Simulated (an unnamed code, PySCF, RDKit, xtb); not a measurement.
# C4H13BS: ranking a sample of isomers, part 2 of 3

Which of a sample of isomers of C4H13BS is the most stable in the gas at 298.15 K, and what are its properties? The sample is small against all isomers, and the most stable one of this formula need not be in it.

xtb, the unnamed code and PySCF; isolated molecules. Earlier steps stand in the parts before.

### Step 7. Are they minima? Harmonic frequencies

The lowest few go on as finalists. In this search the thermal terms come from GFN2-xTB at its own nearest minimum. The first, c928b:

start.xyz reads:

```xyz
19
c928b
C      1.221272     0.034545    -2.167111
C     -1.239758     0.803849    -1.263586
C     -0.136778     0.720171     1.934812
C     -0.020157    -1.721783     0.633997
B      0.355031     0.808465    -1.049408
S      0.822578    -0.131762     0.676157
H      2.300880    -0.017755    -1.947682
H      1.122080     0.583064    -3.119803
H      0.867170    -0.992458    -2.371265
H      0.822094     1.905865    -0.737145
H     -1.662153    -0.200701    -1.445774
H     -1.825449     1.278173    -0.457517
H     -1.456278     1.389896    -2.173938
H      0.241705     1.750385     1.968041
H     -1.201347     0.733063     1.664027
H      0.013162     0.238671     2.910629
H     -1.088667    -1.584784     0.418031
H      0.442930    -2.302401    -0.174791
H      0.121686    -2.247309     1.588087
```

Launch:

```console
$ xtb start.xyz --gfn 2 --ohess tight
```

What it wrote (excerpt; [...] marks lines left out):

```text
[...]
         ::                     SUMMARY                     ::
         :::::::::::::::::::::::::::::::::::::::::::::::::::::
         :: total energy             -19.649593927984 Eh    ::
         :: gradient norm              0.000202559855 Eh/a0 ::
         :: HOMO-LUMO gap              4.274377618432 eV    ::
         ::.................................................::
         :: SCC energy               -19.901230225508 Eh    ::
         :: -> isotropic ES            0.037682184290 Eh    ::
         :: -> anisotropic ES          0.007318831390 Eh    ::
         :: -> anisotropic XC          0.012024065486 Eh    ::
         :: -> dispersion             -0.013308565326 Eh    ::
         :: repulsion energy           0.251636297524 Eh    ::
         :: add. restraining           0.000000000000 Eh    ::
         :: total charge               0.000000000000 e     ::
         :::::::::::::::::::::::::::::::::::::::::::::::::::::
[...]
          | TOTAL ENERGY              -19.649593927986 Eh   |
          | TOTAL ENTHALPY            -19.475895015036 Eh   |
          | TOTAL FREE ENERGY         -19.522399392027 Eh   |
          | GRADIENT NORM               0.000202523668 Eh/α |
[...]
```

### Step 8. Thermal terms of the finalists

As xtb prints them, at 298.15 K, with its own treatment of low modes:

| label | SMILES | spin | lowest mode (cm⁻¹) | zero-point (kcal/mol) | G − E (kcal/mol) |
| --- | --- | --- | --- | --- | --- |
| c928b | C[BH-](C)[S+](C)C | singlet | 13i | 101.8 | 79.8 |
| c534b | C[BH2-][SH+]C(C)C | singlet | 41 | 101.0 | 79.7 |
| c534a | C[BH2-][SH+]C(C)C | singlet | 44 | 101.1 | 79.9 |
| c941a | [BH3-][S+](CC)CC | singlet | 54 | 101.7 | 80.3 |

c928b keeps an imaginary mode, a small one that points to a nearly free motion; the harmonic terms are rough for it.

### Step 9. The final energy

Each finalist gets a single point at CCSD(T)/def2-SVP + MP2/def2-TZVPP - MP2/def2-SVP.

c928b, CCSD(T)/def2-SVP:

input.yaml reads:

```yaml
basis:
  gaussian:
    orbitals: def2-SVP
crystal:
  periodic: [false, false, false]
  atoms:
    - {symbol: C, position_ang: [1.221272, 0.034545, -2.167111]}
    - {symbol: C, position_ang: [-1.239758, 0.803849, -1.263586]}
    - {symbol: C, position_ang: [-0.136778, 0.720171, 1.934812]}
    - {symbol: C, position_ang: [-0.020157, -1.721783, 0.633997]}
    - {symbol: B, position_ang: [0.355031, 0.808465, -1.049408]}
    - {symbol: S, position_ang: [0.822578, -0.131762, 0.676157]}
    - {symbol: H, position_ang: [2.300880, -0.017755, -1.947682]}
    - {symbol: H, position_ang: [1.122080, 0.583064, -3.119803]}
    - {symbol: H, position_ang: [0.867170, -0.992458, -2.371265]}
    - {symbol: H, position_ang: [0.822094, 1.905865, -0.737145]}
    - {symbol: H, position_ang: [-1.662153, -0.200701, -1.445774]}
    - {symbol: H, position_ang: [-1.825449, 1.278173, -0.457517]}
    - {symbol: H, position_ang: [-1.456278, 1.389896, -2.173938]}
    - {symbol: H, position_ang: [0.241705, 1.750385, 1.968041]}
    - {symbol: H, position_ang: [-1.201347, 0.733063, 1.664027]}
    - {symbol: H, position_ang: [0.013162, 0.238671, 2.910629]}
    - {symbol: H, position_ang: [-1.088667, -1.584784, 0.418031]}
    - {symbol: H, position_ang: [0.442930, -2.302401, -0.174791]}
    - {symbol: H, position_ang: [0.121686, -2.247309, 1.588087]}
total_charge: 0
correlation:
  method: ccsd_t
  frozen_orbitals: {C: 1, H: 0, S: 5, B: 1}
```

Launch:

```console
$ dft run input.yaml --threads 2 --pin off --max-ram 6090MiB --events-out events.jsonl --progress --plain --runs-dir runs
```

What it wrote (excerpt; [...] marks lines left out):

```text
Warning: RAYON_NUM_THREADS=2 ignored (pool sized by the plan → 2); use --threads N
Functional definition: HF
  name "HF"
[...]
1568 factors; integrals over basis functions are off by at most 1.5e-3 eV
[...]
mean field -15809.46383045 eV, -580.9870797297 hartree, gradient 5.9e-6 eV, S^2 0.000000; 0 other end points of the search recorded, 0 dependent functions left out
10 core orbitals not correlated: weight in the atoms' cores, before any rotation towards them, 1.000 or more for the frozen orbitals, at most 0.000 for the correlated occupied ones
reference -15809.46383045 eV, -580.9870797297 hartree; 19, 19 occupied and 124, 124 virtual orbitals, 1568 factors
second order -22.68822871 eV of doubles, -0.00000000 eV of singles
cycle   1  -24.34426363 eV  change    -1.7e0 eV  update   9.9e-2
[...]
cycle   8  -25.09761702 eV  change    2.5e-6 eV  update   3.7e-5
perturbative correction -0.76238583 eV, -0.0280171627 hartree
Total energy: -15835.32383331 eV, -581.9374173063 hartree
```

Wall time 74 s (2 threads of Arm Neoverse V1, shared host); peak memory 1.4 GiB.

### Step 10. c928b at MP2/def2-TZVPP

input.yaml reads:

```yaml
crystal:
  periodic: [false, false, false]
  atoms:
    - symbol: C
      position_ang: [1.221272, 0.034545, -2.167111]
    - symbol: C
      position_ang: [-1.239758, 0.803849, -1.263586]
    - symbol: C
      position_ang: [-0.136778, 0.720171, 1.934812]
    - symbol: C
      position_ang: [-0.020157, -1.721783, 0.633997]
    - symbol: B
      position_ang: [0.355031, 0.808465, -1.049408]
    - symbol: S
      position_ang: [0.822578, -0.131762, 0.676157]
    - symbol: H
      position_ang: [2.300880, -0.017755, -1.947682]
    - symbol: H
      position_ang: [1.122080, 0.583064, -3.119803]
    - symbol: H
      position_ang: [0.867170, -0.992458, -2.371265]
    - symbol: H
      position_ang: [0.822094, 1.905865, -0.737145]
    - symbol: H
      position_ang: [-1.662153, -0.200701, -1.445774]
    - symbol: H
      position_ang: [-1.825449, 1.278173, -0.457517]
    - symbol: H
      position_ang: [-1.456278, 1.389896, -2.173938]
    - symbol: H
      position_ang: [0.241705, 1.750385, 1.968041]
    - symbol: H
      position_ang: [-1.201347, 0.733063, 1.664027]
    - symbol: H
      position_ang: [0.013162, 0.238671, 2.910629]
    - symbol: H
      position_ang: [-1.088667, -1.584784, 0.418031]
    - symbol: H
      position_ang: [0.442930, -2.302401, -0.174791]
    - symbol: H
      position_ang: [0.121686, -2.247309, 1.588087]
basis:
  gaussian: {orbitals: def2-TZVPP}
correlation: {method: mp2, frozen_orbitals: {C: 1, H: 0, S: 5, B: 1}}
```

Launch:

```console
$ dft run input.yaml --threads 2 --pin off --max-ram 6090MiB --events-out events.jsonl --progress --plain --runs-dir runs
```

What it wrote (excerpt; [...] marks lines left out):

```text
Warning: RAYON_NUM_THREADS=2 ignored (pool sized by the plan → 2); use --threads N
[... 2 set-up lines as earlier in the session ...]
[...]
2168 factors; integrals over basis functions are off by at most 1.2e-3 eV
[...]
mean field -15818.72703660 eV, -581.3274962768 hartree, gradient 1.0e-6 eV, S^2 0.000000; 0 other end points of the search recorded, 0 dependent functions left out
10 core orbitals not correlated: weight in the atoms' cores, before any rotation towards them, 1.000 or more for the frozen orbitals, at most 0.000 for the correlated occupied ones
reference -15818.72703660 eV, -581.3274962768 hartree; 19, 19 occupied and 350, 350 virtual orbitals, 2168 factors
second order -28.10575925 eV of doubles, -0.00000000 eV of singles
Total energy: -15846.83279586 eV, -582.3603638786 hartree
```

It took 23 s on 2 threads of Arm Neoverse V1, shared host; peak memory 1.5 GiB.

### Step 11. c534b at CCSD(T)/def2-SVP

input.yaml reads:

```yaml
basis:
  gaussian:
    orbitals: def2-SVP
crystal:
  periodic: [false, false, false]
  atoms:
    - {symbol: C, position_ang: [0.192489, -0.595408, -2.900202]}
    - {symbol: C, position_ang: [0.083059, 0.345157, 0.882162]}
    - {symbol: C, position_ang: [-0.566786, 0.435737, 2.251093]}
    - {symbol: C, position_ang: [1.009000, -0.850325, 0.738218]}
    - {symbol: B, position_ang: [-0.332007, 0.736945, -2.174677]}
    - {symbol: S, position_ang: [-1.203836, 0.226392, -0.425772]}
    - {symbol: H, position_ang: [-0.598451, -1.344930, -3.073013]}
    - {symbol: H, position_ang: [0.568200, -0.304455, -3.896523]}
    - {symbol: H, position_ang: [1.030893, -1.104952, -2.396024]}
    - {symbol: H, position_ang: [-1.306577, 1.257587, -2.706482]}
    - {symbol: H, position_ang: [0.515334, 1.552662, -1.826907]}
    - {symbol: H, position_ang: [-1.819921, 1.394653, -0.140653]}
    - {symbol: H, position_ang: [0.637348, 1.268038, 0.649310]}
    - {symbol: H, position_ang: [-1.163943, -0.463131, 2.469671]}
    - {symbol: H, position_ang: [-1.222312, 1.315467, 2.340436]}
    - {symbol: H, position_ang: [0.212693, 0.522053, 3.024491]}
    - {symbol: H, position_ang: [0.464787, -1.797490, 0.881114]}
    - {symbol: H, position_ang: [1.491906, -0.869941, -0.248268]}
    - {symbol: H, position_ang: [1.798323, -0.793880, 1.503242]}
magnetization:
  spin_polarized: false
correlation:
  method: ccsd_t
  frozen_orbitals: {C: 1, H: 0, S: 5, B: 1}
```

Launch:

```console
$ dft run input.yaml --threads 2 --pin off --max-ram 6090MiB --events-out events.jsonl --progress --plain --runs-dir runs
```

What it wrote (excerpt; [...] marks lines left out):

```text
Warning: RAYON_NUM_THREADS=2 ignored (pool sized by the plan → 2); use --threads N
[... 2 set-up lines as earlier in the session ...]
[...]
1565 factors; integrals over basis functions are off by at most 1.6e-3 eV
[...]
mean field -15809.24728825 eV, -580.9791219505 hartree, gradient 5.9e-6 eV, S^2 0.000000; 0 other end points of the search recorded, 0 dependent functions left out
10 core orbitals not correlated: weight in the atoms' cores, before any rotation towards them, 1.000 or more for the frozen orbitals, at most 0.000 for the correlated occupied ones
reference -15809.24728825 eV, -580.9791219505 hartree; 19, 19 occupied and 124, 124 virtual orbitals, 1565 factors
second order -22.68572406 eV of doubles, -0.00000000 eV of singles
cycle   1  -24.36215818 eV  change    -1.7e0 eV  update   9.9e-2
[...]
cycle   8  -25.12731288 eV  change    2.3e-6 eV  update   3.9e-5
perturbative correction -0.76054720 eV, -0.0279495940 hartree
Total energy: -15835.13514833 eV, -581.9304832609 hartree
```

It took 74 s on 2 threads of Arm Neoverse V1, shared host; peak memory 1.4 GiB.

### Step 12. The ranking

Energies in kcal/mol from c928b; G adds the thermal terms to the CCSD(T)/def2-SVP + MP2/def2-TZVPP - MP2/def2-SVP energy. The columns left of the relaxed level are at the tight-binding geometries.

| label | SMILES | spin | GFN2-xTB | HF/STO-3G | r2SCAN-D4/def2-SVP | PBE0-D4/def2-SVP | HF/def2-SVP | MP2/def2-SVP | CCSD(T)/def2-SVP + MP2/def2-TZVPP - MP2/def2-SVP | G | share at equilibrium | T1 |
| --- | --- | --- | --- | --- | --- | --- | --- | --- | --- | --- | --- | --- |
| c928b | C[BH-](C)[S+](C)C | singlet | 0.0 | 0.0 | 0.0 | 0.0 | 0.0 | 0.0 | 0.0 | 0.0 | 100.0 % | 0.008 |
| c534b | C[BH2-][SH+]C(C)C | singlet | -8.2 | 9.8 | 7.1 | 6.8 | 5.0 | 5.1 | 8.2 | 8.0 | < 0.1 % | 0.008 |
| c534a | C[BH2-][SH+]C(C)C | singlet | -9.2 | 10.5 | 7.6 | 7.1 | 6.2 | 5.5 | 8.7 | 8.8 | < 0.1 % | 0.008 |
| c941a | [BH3-][S+](CC)CC | singlet | -12.8 | 9.3 | 10.9 | 10.4 | 10.8 | 10.3 | 11.0 | 11.5 | < 0.1 % | 0.008 |

Lowest found: c928b, `C[BH-](C)[S+](C)C`, a singlet. Some bond lengths: C1–B5 1.612 Å, C2–B5 1.609 Å, C3–S6 1.797 Å, C4–S6 1.800 Å, B5–S6 2.020 Å, C1–H7 1.103 Å, C1–H8 1.104 Å, C1–H9 1.105 Å, B5–H10 1.233 Å, C2–H11 1.105 Å, C2–H12 1.104 Å, C2–H13 1.104 Å, C3–H14 1.098 Å, C3–H15 1.099 Å, C3–H16 1.098 Å, C4–H17 1.099 Å. Some angles: C1–B5–C2 116.0°, C1–B5–S6 104.1°, C2–B5–S6 110.0°, C3–S6–C4 100.7°, C3–S6–B5 104.7°, C4–S6–B5 106.4°, C1–B5–H10 113.5°, C2–B5–H10 114.3°, S6–B5–H10 96.3°, B5–C1–H7 114.3°.

```xyz
19

C     1.2213    0.0345   -2.1671
C    -1.2398    0.8038   -1.2636
C    -0.1368    0.7202    1.9348
C    -0.0202   -1.7218    0.6340
B     0.3550    0.8085   -1.0494
S     0.8226   -0.1318    0.6762
H     2.3009   -0.0178   -1.9477
H     1.1221    0.5831   -3.1198
H     0.8672   -0.9925   -2.3713
H     0.8221    1.9059   -0.7371
H    -1.6622   -0.2007   -1.4458
H    -1.8254    1.2782   -0.4575
H    -1.4563    1.3899   -2.1739
H     0.2417    1.7504    1.9680
H    -1.2013    0.7331    1.6640
H     0.0132    0.2387    2.9106
H    -1.0887   -1.5848    0.4180
H     0.4429   -2.3024   -0.1748
H     0.1217   -2.2473    1.5881
```

### Step 13. Density, orbitals and dipole (PBE0/def2-SVPD)

input.yaml reads:

```yaml
crystal:
  periodic: [false, false, false]
  atoms:
    - {symbol: C, position_ang: [1.221272, 0.034545, -2.167111]}
    - {symbol: C, position_ang: [-1.239758, 0.803849, -1.263586]}
    - {symbol: C, position_ang: [-0.136778, 0.720171, 1.934812]}
    - {symbol: C, position_ang: [-0.020157, -1.721783, 0.633997]}
    - {symbol: B, position_ang: [0.355031, 0.808465, -1.049408]}
    - {symbol: S, position_ang: [0.822578, -0.131762, 0.676157]}
    - {symbol: H, position_ang: [2.300880, -0.017755, -1.947682]}
    - {symbol: H, position_ang: [1.122080, 0.583064, -3.119803]}
    - {symbol: H, position_ang: [0.867170, -0.992458, -2.371265]}
    - {symbol: H, position_ang: [0.822094, 1.905865, -0.737145]}
    - {symbol: H, position_ang: [-1.662153, -0.200701, -1.445774]}
    - {symbol: H, position_ang: [-1.825449, 1.278173, -0.457517]}
    - {symbol: H, position_ang: [-1.456278, 1.389896, -2.173938]}
    - {symbol: H, position_ang: [0.241705, 1.750385, 1.968041]}
    - {symbol: H, position_ang: [-1.201347, 0.733063, 1.664027]}
    - {symbol: H, position_ang: [0.013162, 0.238671, 2.910629]}
    - {symbol: H, position_ang: [-1.088667, -1.584784, 0.418031]}
    - {symbol: H, position_ang: [0.442930, -2.302401, -0.174791]}
    - {symbol: H, position_ang: [0.121686, -2.247309, 1.588087]}
basis:
  gaussian:
    orbitals: def2-SVPD
hamiltonian:
  xc: pbe0
output:
  forces: true
  orbitals: {seedname: orbitals}
total_charge: 0
```

Launch:

```console
$ dft run input.yaml --threads 2 --pin off --max-ram 6090MiB --events-out events.jsonl --progress --plain --runs-dir runs
```

What it wrote (excerpt; [...] marks lines left out):

```text
Warning: RAYON_NUM_THREADS=2 ignored (pool sized by the plan → 2); use --threads N
[... 2 set-up lines as earlier in the session ...]
[...]
1942 factors; their error is unknown
[...]
mean field -15855.47517715 eV, -582.6779655333 hartree, gradient 2.1e-5 eV, S^2 0.000000; 0 other end points of the search recorded, 0 dependent functions left out
[...]
reference -15855.47522498 eV, -582.6779672908 hartree; 29, 29 occupied and 202, 202 virtual orbitals, 1942 factors
[...]
Atom 14 at    -1.201347     0.733063     1.664027 Å, force     0.032836    -0.014989     0.011688 eV/Å
Atom 15 at     0.013162     0.238671     2.910629 Å, force    -0.017256     0.024086    -0.048582 eV/Å
Atom 16 at    -1.088667    -1.584784     0.418031 Å, force     0.031336     0.003149     0.020779 eV/Å
Atom 17 at     0.442930    -2.302401    -0.174791 Å, force    -0.021377     0.009298     0.037295 eV/Å
Atom 18 at     0.121686    -2.247309     1.588087 Å, force    -0.015335     0.025281    -0.052183 eV/Å
Dipole moment:    -0.194116    -0.424669     0.754950 e Å
```

It took 15 s on 2 threads of Arm Neoverse V1, shared host; peak memory 0.81 GiB.

[end of part 2 of 3]
